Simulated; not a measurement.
**Mg2ZnTe3: one candidate of a structure search**

The task: take a trial cell of Mg2ZnTe3 to zero force and stress.

Method: DFT PBE, scalar-relativistic, plane waves, PAW.

**1. The system as given**

It takes space group P-6m2 (No. 187, hexagonal). Conventional cell: a = 4.823 Å, b = 4.823 Å, c = 7.259 Å, α = 90.00°, β = 90.00°, γ = 120.00°. Around Mg (site symmetry 3m) lie 4 Te at 2.26 to 2.79 Å and 1 Mg at 2.74 Å. Zn (site symmetry -6m2) has 5 Te at 2.42 to 2.78 Å in its first shell of neighbours. Around Te (site symmetry 3m) lie 1 Zn at 2.42 Å and 1 Te at 2.42 Å and 3 Mg at 2.79 Å. Te (site symmetry -6m2) has 2 Mg at 2.26 Å and 3 Zn at 2.78 Å in its first shell of neighbours.

Structure file:

```xyz
6
Lattice="4.8234 0.0000 0.0000 -2.4117 4.1772 0.0000 0.0000 0.0000 7.2591" Properties=species:S:1:pos:R:3 pbc="T T T"
Mg    0.0000    0.0000    5.0011
Mg    0.0000    0.0000    2.2580
Zn    0.0000    2.7848    0.0000
Te    0.0000    2.7848    4.8410
Te    0.0000    2.7848    2.4181
Te    0.0000    0.0000    0.0000
```

The cell is invented: random cell by space group and Wyckoff sites (P-6m2, No. 187). Lengths come from tabulated atomic sizes and are only a guess.

**2. The guess as it stands, on a coarse mesh**

input.yaml reads:

```yaml
crystal:
  lattice:
    - [4.82341274, 0.0, 0.0]
    - [-2.41170637, 4.17719797, 0.0]
    - [0.0, 0.0, 7.25909934]
  atoms:
    - { symbol: Mg, position: [0.0, 0.0, 0.68893742] }
    - { symbol: Mg, position: [0.0, 0.0, 0.31106258] }
    - { symbol: Zn, position: [0.33333333, 0.66666667, 0.0] }
    - { symbol: Te, position: [0.33333333, 0.66666667, 0.6668895] }
    - { symbol: Te, position: [0.33333333, 0.66666667, 0.3331105] }
    - { symbol: Te, position: [0.0, 0.0, 0.0] }
basis:
  ecutwfc: 420
kpoints:
  mp_grid: { grid: [6, 6, 4] }
hamiltonian:
  xc: pbe
scf:
  occupations: { method: gaussian, width: 0.1 }
  lower_state_search: "off"
output:
  forces: true
  stress: true
  eigenvalues: true
```

The run is started by

```console
$ dft run input.yaml --threads 1 --pin off --max-ram 2560MiB --backend cpu --events-out ev --progress --plain --runs-dir out
```

The log of the run, cut to the lines that bear on the results:

```text
Warning: RAYON_NUM_THREADS=1 ignored (pool sized by the plan → 1); use --threads N
[...]
Pseudopotentials: kind: paw
Pseudopotential: Mg, paw, valence charge 10, recommended cutoff 420 eV (normal), Mg.paw
Pseudopotential: Zn, paw, valence charge 12, recommended cutoff 420 eV (normal), Zn.paw
Pseudopotential: Te, paw, valence charge 16, recommended cutoff 420 eV (normal), Te.paw
Functional definition: PBE
[...]
Crystal: 6 atoms, lattice volume = 146.259 Å³
Basis set: ecut = 420 eV, 2833 PW (Γ), exchange–correlation on 72×72×100 points (8 copies of the dense FFT grid, shifted against one another)
Bands: 48, of which v1, the nominal top of the filled ones, is band 40 counted from 1 (39 counted from 0)
Symmetry: 12 space group operations
Space group: P-6m2 (ITA 187), of the structure as read, at distance tolerance 5.3e-5 Å
k-points: 21 of 144 (time reversal used)
[...]
SCF iter   1: F=—  HF=-28102.468326 eV  |F-HF|=—  |Δ(HF+E_count)|=         —  Δρ=6.88e-3  dr2=2.78e-1  ethr=1.77e-3  ⟨swp⟩=8.9  Hψ=4848  notcnv=0  defer=6
[...]
SCF iter   8: F=-28102.405209 eV  HF=-28102.405209 eV  |F-HF|=2.42e-9  |Δ(HF+E_count)|=   9.57e-8  Δρ=1.72e-6  dr2=5.91e-9  ethr=1.25e-10  ⟨swp⟩=10.6  Hψ=4529  notcnv=0
[...]
SCF converged after 8 iterations
Free energy (F): -28102.405209 eV
[...]
E sigma→0 (E₀):  -28102.403153 eV
Entropy (-TS):   -0.004112 eV (-0.685 meV/atom)
Fermi energy:    9.599413 eV
[...]
--- Forces (eV/Å), atoms counted from 1 ---
  atom   1  Mg    -0.00000000     0.00000000    -3.94181836
  atom   2  Mg    -0.00000000     0.00000000     3.94181836
  atom   3  Zn     0.00000000    -0.00000000     0.00000000
  atom   4  Te    -0.00000000    -0.00000000     4.17261158
  atom   5  Te     0.00000000    -0.00000000    -4.17261158
  atom   6  Te     0.00000000     0.00000000     0.00000000
[...]
--- Stress (GPa, compression-positive) ---
        8.853462       0.000000       0.000000
       -0.000000       8.853462       0.000000
        0.000000       0.000000      68.971802
  P = ⅓ Tr σ = 28.8929 GPa (288.929 kbar)
--- Band table (eV; the first three rows and the last of 21) ---
[...]
```

Wall time 25 s (1 thread of AMD EPYC (Zen 3), shared host); peak memory 0.45 GiB.

From the probe: pressure 28.9 GPa, largest force 4.17 eV/Å, gap on this mesh none (metal). A cheap, loose relaxation comes first.

**3. A loose first relaxation**

Changes to input.yaml since step 2:

```diff
@@ -25 +25,6 @@
   eigenvalues: true
+relax:
+  adjacent_minimum: "off"
+  f_tol: 0.04
+  max_steps: 70
+  cell: { stress_tol: 0.4 }
```

The run is started by

```console
$ dft run input.yaml --threads 1 --pin off --max-ram 2560MiB --backend cpu --events-out ev --progress --plain --runs-dir out
```

The log of the run:

```text
Warning: RAYON_NUM_THREADS=1 ignored (pool sized by the plan → 1); use --threads N
Engine: dft, x86_64-unknown-linux-gnu
[... 5 set-up lines as earlier in the session ...]
  parameter kappa = 0.804
  parameter beta = 0.06672455060314922
  exchange = pbe_x(kappa = kappa, mu = beta*pi^2/3)
  correlation = pbe_c(beta = beta)
Crystal: 6 atoms, lattice volume = 146.259 Å³
Basis set: ecut = 420 eV, 2833 PW (Γ), exchange–correlation on 72×72×100 points (8 copies of the dense FFT grid, shifted against one another)
Bands: 48, of which v1, the nominal top of the filled ones, is band 40 counted from 1 (39 counted from 0)
[... 2 set-up lines as earlier in the session ...]
k-points: 21 of 144 (time reversal used)
Non-local potential: Mg, projectors of the file, l = 0: 3, l = 1: 2, l = 2: 1
Non-local potential: Zn, projectors of the file, l = 0: 2, l = 1: 2, l = 2: 3, l = 3: 1
Non-local potential: Te, projectors of the file, l = 0: 2, l = 1: 2, l = 2: 2, l = 3: 2
PAW form: soft (Blöchl's): semilocal exchange-correlation on the pseudo side does not see the compensation charge
PAW one-centre angular grid: Mg, 110 points (default); XC on 64 Gauss nodes
PAW one-centre angular grid: Zn, 590 points (default); XC on 64 Gauss nodes
PAW one-centre angular grid: Te, 590 points (default); XC on 64 Gauss nodes
Initial density: superposition of atomic densities (neutral atoms: chi_scale 0, normalization atom), corrected by the library's trained network
Initial wavefunctions: pseudopotential atomic-orbital guess
Functional: x = pbe(κ = 0.804, μ = 0.2195149727645171), c = pbe(β = 0.06672455060314922)
SCF iter   1: F=—  HF=-28102.468326 eV  |F-HF|=—  |Δ(HF+E_count)|=         —  Δρ=6.88e-3  dr2=2.78e-1  ethr=1.77e-3  ⟨swp⟩=8.9  Hψ=4848  notcnv=0  defer=6
preconditioner: auto → LDOS  [insulator: Δε(μ)=0.225 eV  Ē_g=9.731 eV  σ=0.100 eV  W_gap=0.74  n_scr=34 (ndim 8)  ℏωp=17.9 eV  f_vac=0.104  D(μ)=0.73/eV (n_scr^D=2)  ε∞_Penn≈4.4  β→1.0]
SCF iter   2: F=—  HF=-28102.508004 eV  |F-HF|=—  |Δ(HF+E_count)|=   3.97e-2  Δρ=8.09e-3  dr2=5.75e-1  ethr=3.47e-4  ⟨swp⟩=3.0  Hψ=2074  notcnv=0  defer=49
SCF iter   3: F=—  HF=-28102.406022 eV  |F-HF|=—  |Δ(HF+E_count)|=   1.02e-1  Δρ=9.64e-4  dr2=2.68e-3  ethr=3.47e-4  ⟨swp⟩=3.1  Hψ=1627  notcnv=0  defer=45
SCF iter   4: F=—  HF=-28102.405537 eV  |F-HF|=—  |Δ(HF+E_count)|=   4.85e-4  Δρ=7.43e-4  dr2=5.64e-4  ethr=3.34e-6  ⟨swp⟩=2.0  Hψ=1311  notcnv=0  defer=45
SCF iter   5: F=—  HF=-28102.405305 eV  |F-HF|=—  |Δ(HF+E_count)|=   2.33e-4  Δρ=2.32e-4  dr2=6.26e-5  ethr=7.05e-7  ⟨swp⟩=2.0  Hψ=1278  notcnv=0  defer=45
SCF iter   6: F=—  HF=-28102.405207 eV  |F-HF|=—  |Δ(HF+E_count)|=   9.82e-5  Δρ=4.71e-5  dr2=1.91e-6  ethr=7.82e-8  ⟨swp⟩=2.0  Hψ=1625  notcnv=0  defer=45
SCF iter   7: F=—  HF=-28102.405209 eV  |F-HF|=—  |Δ(HF+E_count)|=   2.66e-6  Δρ=1.08e-5  dr2=1.55e-7  ethr=2.39e-9  ⟨swp⟩=2.0  Hψ=1371  notcnv=0  defer=45
SCF iter   8: F=-28102.405209 eV  HF=-28102.405209 eV  |F-HF|=2.48e-9  |Δ(HF+E_count)|=   9.58e-8  Δρ=1.72e-6  dr2=5.83e-9  ethr=1.25e-10  ⟨swp⟩=11.8  Hψ=4909  notcnv=0
SCF 1 converged in 8 iterations: F = -28102.405209 eV  dr2 = 5.83e-9
relax step   1: F+E_penalty+E_count = -28102.40520933 eV  Δ(F+E_penalty+E_count) = +0.000e0 eV  max|allowed force component| = 4.173e0 eV/Å  Δτ_max = 0.0000 Å  P = +28.893 GPa  Ω = 146.259 Å³  (8 SCF iters, dr2 threshold 1.00e-7 eV, accepted)
[... from here on, the SCF cycles and remarks between the steps are left out ...]
relax step   2: F+E_penalty+E_count = -28105.51170872 eV  Δ(F+E_penalty+E_count) = -3.106e0 eV  max|allowed force component| = 1.408e0 eV/Å  Δτ_max = 0.0724 Å  P = +17.471 GPa  Ω = 155.979 Å³  energy of the carried Pulay correction = -2.166e-3 eV  (9 SCF iters, dr2 threshold 6.00e-7 eV, accepted)
relax step   3: F+E_penalty+E_count = -28107.17237961 eV  Δ(F+E_penalty+E_count) = -1.661e0 eV  max|allowed force component| = 9.516e-1 eV/Å  Δτ_max = 0.0245 Å  P = +10.377 GPa  Ω = 165.932 Å³  energy of the carried Pulay correction = -4.245e-3 eV  (8 SCF iters, dr2 threshold 6.00e-7 eV, accepted)
relax step   4: F+E_penalty+E_count = -28108.13811978 eV  Δ(F+E_penalty+E_count) = -9.657e-1 eV  max|allowed force component| = 3.512e-1 eV/Å  Δτ_max = 0.0365 Å  P = +5.704 GPa  Ω = 175.279 Å³  energy of the carried Pulay correction = -6.081e-3 eV  (7 SCF iters, dr2 threshold 6.00e-7 eV, accepted)
relax step   5: F+E_penalty+E_count = -28108.66300370 eV  Δ(F+E_penalty+E_count) = -5.249e-1 eV  max|allowed force component| = 2.230e-1 eV/Å  Δτ_max = 0.0259 Å  P = +2.440 GPa  Ω = 184.161 Å³  energy of the carried Pulay correction = -7.730e-3 eV  (7 SCF iters, dr2 threshold 6.00e-7 eV, accepted)
relax step   6: F+E_penalty+E_count = -28108.94984438 eV  Δ(F+E_penalty+E_count) = -2.868e-1 eV  max|allowed force component| = 9.637e-2 eV/Å  Δτ_max = 0.0631 Å  P = +0.578 GPa  Ω = 189.740 Å³  energy of the carried Pulay correction = -8.722e-3 eV  (6 SCF iters, dr2 threshold 6.00e-7 eV, accepted)
relax step   7: F+E_penalty+E_count = -28109.02017315 eV  Δ(F+E_penalty+E_count) = -7.033e-2 eV  max|allowed force component| = 1.025e-1 eV/Å  Δτ_max = 0.0522 Å  P = -0.453 GPa  Ω = 192.154 Å³  energy of the carried Pulay correction = -9.142e-3 eV  (7 SCF iters, dr2 threshold 6.00e-7 eV, accepted)
relax step   8: F+E_penalty+E_count = -28109.02500656 eV  Δ(F+E_penalty+E_count) = -4.833e-3 eV  max|allowed force component| = 6.918e-2 eV/Å  Δτ_max = 0.0074 Å  P = -0.472 GPa  Ω = 191.772 Å³  energy of the carried Pulay correction = -9.076e-3 eV  (5 SCF iters, dr2 threshold 6.00e-7 eV, accepted)
relax step   9: F+E_penalty+E_count = -28109.03227702 eV  Δ(F+E_penalty+E_count) = -7.270e-3 eV  max|allowed force component| = 2.731e-2 eV/Å  Δτ_max = 0.0156 Å  P = +0.042 GPa  Ω = 188.988 Å³  energy of the carried Pulay correction = -8.591e-3 eV  (7 SCF iters, dr2 threshold 6.00e-7 eV, accepted)
relax step  10: F+E_penalty+E_count = -28109.31419566 eV  Δ(F+E_penalty+E_count) = -2.819e-1 eV  max|allowed force component| = 2.457e-2 eV/Å  Δτ_max = 0.0000 Å  P = +2.034 GPa  Ω = 188.988 Å³  stress off target by 5.23e0 GPa  SCF on the basis re-selected at this cell (its energy is not comparable with the rows above)  (8 SCF iters)
relax step  11: F+E_penalty+E_count = -28109.50240973 eV  Δ(F+E_penalty+E_count) = -1.882e-1 eV  max|allowed force component| = 1.097e-1 eV/Å  Δτ_max = 0.0676 Å  P = +1.144 GPa  Ω = 194.696 Å³  energy of the carried Pulay correction = -8.820e-4 eV  (8 SCF iters, dr2 threshold 6.00e-7 eV, accepted)
relax step  12: F+E_penalty+E_count = -28109.63947193 eV  Δ(F+E_penalty+E_count) = -1.371e-1 eV  max|allowed force component| = 4.030e-2 eV/Å  Δτ_max = 0.0310 Å  P = +0.823 GPa  Ω = 198.275 Å³  energy of the carried Pulay correction = -1.463e-3 eV  (7 SCF iters, dr2 threshold 6.00e-7 eV, accepted)
relax step  13: F+E_penalty+E_count = -28109.72600136 eV  Δ(F+E_penalty+E_count) = -8.653e-2 eV  max|allowed force component| = 3.142e-2 eV/Å  Δτ_max = 0.0236 Å  P = +0.391 GPa  Ω = 202.437 Å³  energy of the carried Pulay correction = -2.158e-3 eV  (7 SCF iters, dr2 threshold 6.00e-7 eV, accepted)
relax step  14: F+E_penalty+E_count = -28109.77252478 eV  Δ(F+E_penalty+E_count) = -4.652e-2 eV  max|allowed force component| = 7.912e-2 eV/Å  Δτ_max = 0.0675 Å  P = +0.357 GPa  Ω = 205.751 Å³  energy of the carried Pulay correction = -2.731e-3 eV  (7 SCF iters, dr2 threshold 6.00e-7 eV, accepted)
relax step  15: F+E_penalty+E_count = -28109.78432450 eV  Δ(F+E_penalty+E_count) = -1.180e-2 eV  max|allowed force component| = 4.620e-2 eV/Å  Δτ_max = 0.0112 Å  P = -0.010 GPa  Ω = 209.457 Å³  energy of the carried Pulay correction = -3.382e-3 eV  (6 SCF iters, dr2 threshold 6.00e-7 eV, accepted)
relax step  16: F+E_penalty+E_count = -28109.78561396 eV  Δ(F+E_penalty+E_count) = -1.289e-3 eV  max|allowed force component| = 1.152e-2 eV/Å  Δτ_max = 0.0154 Å  P = +0.073 GPa  Ω = 209.584 Å³  energy of the carried Pulay correction = -3.405e-3 eV  (6 SCF iters, dr2 threshold 1.33e-7 eV, accepted)
relax step  17: F+E_penalty+E_count = -28109.80970734 eV  Δ(F+E_penalty+E_count) = -2.409e-2 eV  max|allowed force component| = 1.135e-2 eV/Å  Δτ_max = 0.0000 Å  P = +0.273 GPa  Ω = 209.584 Å³  stress off target by 5.63e-1 GPa  SCF on the basis re-selected at this cell (its energy is not comparable with the rows above)  (6 SCF iters)
relax step  18: F+E_penalty+E_count = -28109.82102125 eV  Δ(F+E_penalty+E_count) = -1.131e-2 eV  max|allowed force component| = 5.954e-3 eV/Å  Δτ_max = 0.0299 Å  P = +0.141 GPa  Ω = 213.328 Å³  energy of the carried Pulay correction = -4.619e-4 eV  (6 SCF iters, dr2 threshold 6.00e-7 eV, accepted)
relax step  19: F+E_penalty+E_count = -28109.82756383 eV  Δ(F+E_penalty+E_count) = -6.543e-3 eV  max|allowed force component| = 1.258e-2 eV/Å  Δτ_max = 0.0313 Å  P = +0.040 GPa  Ω = 217.825 Å³  energy of the carried Pulay correction = -1.034e-3 eV  (8 SCF iters, accepted)
relax step  20: F+E_penalty+E_count = -28109.82895688 eV  Δ(F+E_penalty+E_count) = -1.393e-3 eV  max|allowed force component| = 6.000e-3 eV/Å  Δτ_max = 0.0291 Å  P = +0.012 GPa  Ω = 220.693 Å³  energy of the carried Pulay correction = -1.414e-3 eV  (8 SCF iters, accepted)
relax step  21: F+E_penalty+E_count = -28109.83027520 eV  Δ(F+E_penalty+E_count) = -1.318e-3 eV  max|allowed force component| = 5.857e-3 eV/Å  Δτ_max = 0.0000 Å  P = +0.009 GPa  Ω = 220.693 Å³  stress off target by 2.95e-2 GPa  SCF on the basis re-selected at this cell (its energy is not comparable with the rows above)  (6 SCF iters)
basis re-selected at this cell: Δ(F+E_penalty+E_count) = -1.318e-3 eV, ΔP = -0.003 GPa vs the last step (what re-selecting the basis moved, of the pressure what is left beyond the Pulay correction that the steps carried, after the strain that the cell walked since its last selection, with what the two solves' SCF thresholds leave and, on support functions, any second-order correction that the steps lacked; it is no measure of the basis error at this ecutwfc). The dense FFT grid was sized anew with the basis: this SCF ran on 32×32×80 points, the steps before it on 32×32×75, so part of this shift can come from that change (see relax.cell in the input reference). This SCF's stress stands 2.95e-2 GPa from its target on what of the cell is left free (relax.cell.stress_tol is 4.00e-1 GPa) and its largest allowed force component is 5.86e-3 eV/Å (relax.f_tol is 4.00e-2 eV/Å): within both
SCF converged after 6 iterations
Free energy (F): -28109.830275 eV
Harris-Foulkes:  -28109.830275 eV  (|F-HF|=4.99e-8)
Internal energy: -28109.826267 eV  (E = F + TS)
E sigma→0 (E₀):  -28109.828271 eV
Entropy (-TS):   -0.004008 eV (-0.668 meV/atom)
Fermi energy:    4.045727 eV
--- Per-component energies (eV) ---
  E_band       = -1729.071760
  E_kinetic    = 822.154628
  E_local      = -12157.369913  (includes V_loc(G=0)·N_el)
  E_nonlocal   = -123.156770
  E_hartree    = 5882.658858
  E_xc         = -565.852879
  E_vxc        = -436.221709  (∫ρ·V_xc dr)
  E_paw        = -16403.563500  (= ΣΔE_a)
  E_vpaw       = -1599.794592  (= ΣTr[D̂ρ^β])
  E_aug_tail   = -0.000910  (compensation charges beyond the density's cutoff)
  E_ewald      = -5564.695782
  E_smearing   = -0.004008  (= −TS)
  E_closure    = -0.000000  (closes the sum)
  Σ components = -28109.830275   (vs F -28109.830275, Δ=0.00e0)
--- Forces (eV/Å), atoms counted from 1 ---
  atom   1  Mg     0.00000000    -0.00000000     0.00014898
  atom   2  Mg     0.00000000    -0.00000000    -0.00014898
  atom   3  Zn     0.00000000     0.00000000     0.00000000
  atom   4  Te     0.00000000    -0.00000000     0.00585655
  atom   5  Te    -0.00000000    -0.00000000    -0.00585655
  atom   6  Te     0.00000000    -0.00000000     0.00000000
  max |Σ_I F_I| component: 6.59e-17 eV/Å
--- Stress (GPa, compression-positive) ---
       -0.001121       0.000000       0.000000
        0.000000      -0.001121       0.000000
        0.000000       0.000000       0.029492
  P = ⅓ Tr σ = 0.0091 GPa (0.091 kbar)
--- Band table (eV; the first three rows and the last of 21) ---
  k-point 0: bands = ["-71.5488", "-71.5488", "-38.3390", "-38.3389", "-38.2861", "-38.2861", "-38.2861", "-38.2861", "-32.6429", "-32.6429", "-32.5519", "-32.5519", "-32.5363", "-31.2557", "-31.2557", "-31.2557", "-31.2557", "-31.2132", "-31.2132", "-31.2131", "-31.2131", "-31.2062", "-31.2061", "-7.5426", "-5.9928", "-5.9522", "-3.3048", "-3.3048", "-3.0567", "-3.0567", "-2.9731", "0.5337", "2.2558", "2.4069", "2.4069", "3.3380", "3.3380", "3.4019", "3.4019", "3.8827", "3.9731", "6.0947", "6.8951", "7.8227", "7.8227", "8.9588", "8.9588", "9.3840"]
[... 3 lines left out ...]
--- Relaxed structure (18 steps of the walk, 18 accepted, 3 SCFs on fresh bases) ---
  F+E_penalty+E_count = -28109.83027520 eV   max|allowed force component| = 5.857e-3 eV/Å   (the final SCF, on the basis selected at the relaxed cell)
  cell:  # Å, volume = 220.6932 Å³
    - [4.67002782610528, -1.0578857188800167e-33, 0.0]
    - [-2.33501391305264, 4.0443627337873895, 0.0]
    - [0.0, 0.0, 11.684748364441864]
  atoms:
    - { symbol: Mg, position: [-1.850371700815422e-17, 1.8503717008154234e-17, 0.743465876581487] }
    - { symbol: Mg, position: [-1.850371700815422e-17, 1.850371700815423e-17, 0.2565341234185127] }
    - { symbol: Zn, position: [0.33333333333333326, 0.6666666666666665, 4.779445478636491e-19] }
    - { symbol: Te, position: [0.33333333333333326, 0.6666666666666665, 0.7033258956953428] }
    - { symbol: Te, position: [0.33333333333333326, 0.6666666666666665, 0.2966741043046572] }
    - { symbol: Te, position: [-1.850371700815422e-17, 1.8503717008154228e-17, 4.779445478636491e-19] }
```

Wall time 12 min (1 thread of AMD EPYC (Zen 3), shared host); peak memory 0.55 GiB.

Step by step:

| step | energy from step 1 (eV/cell) | largest force component (eV/Å) | pressure (GPa) | volume (Å³) |
| --- | --- | --- | --- | --- |
| 1 | 0.0000 | 4.1726 | 28.89 | 146.26 |
| 2 | -3.1065 | 1.4082 | 17.47 | 155.98 |
| 3 | -4.7672 | 0.9516 | 10.38 | 165.93 |
| 4 | -5.7329 | 0.3512 | 5.70 | 175.28 |
| 5 | -6.2578 | 0.2230 | 2.44 | 184.16 |
| 6 | -6.5446 | 0.0964 | 0.58 | 189.74 |
| 7 | -6.6150 | 0.1025 | -0.45 | 192.15 |
| 8 | -6.6198 | 0.0692 | -0.47 | 191.77 |
| 9 | -6.6271 | 0.0273 | 0.04 | 188.99 |
| 10 | -6.9090 | 0.0246 | 2.03 | 188.99 |
| 11 | -7.0972 | 0.1097 | 1.14 | 194.70 |
| 12 | -7.2343 | 0.0403 | 0.82 | 198.28 |
| 13 | -7.3208 | 0.0314 | 0.39 | 202.44 |
| 14 | -7.3673 | 0.0791 | 0.36 | 205.75 |
| 15 | -7.3791 | 0.0462 | -0.01 | 209.46 |
| 16 | -7.3804 | 0.0115 | 0.07 | 209.58 |
| 17 | -7.4045 | 0.0113 | 0.27 | 209.58 |
| 18 | -7.4158 | 0.0060 | 0.14 | 213.33 |
| 19 | -7.4224 | 0.0126 | 0.04 | 217.82 |
| 20 | -7.4237 | 0.0060 | 0.01 | 220.69 |
| 21 | -7.4251 | 0.0059 | 0.01 | 220.69 |

Step 1 is the start. Steps 10, 17, 21 each repeat the geometry before them on a plane-wave basis chosen anew, so the energy can jump there without any move.

|  | before | after | change |
| --- | --- | --- | --- |
| a (Å) | 4.823 | 4.670 | -3.2 % |
| b (Å) | 4.823 | 4.670 | -3.2 % |
| c (Å) | 7.259 | 11.685 | +61.0 % |
| volume (Å³/atom) | 24.38 | 36.78 | +50.9 % |
| shortest distance (Å) | 2.258 | 2.696 | +19.4 % |
| space group (0.01 Å) | P-6m2 | P-6m2 | same |

The run keeps the 12 symmetry operations of the start, so it could not have lowered the symmetry.

[end of part 1 of 2]
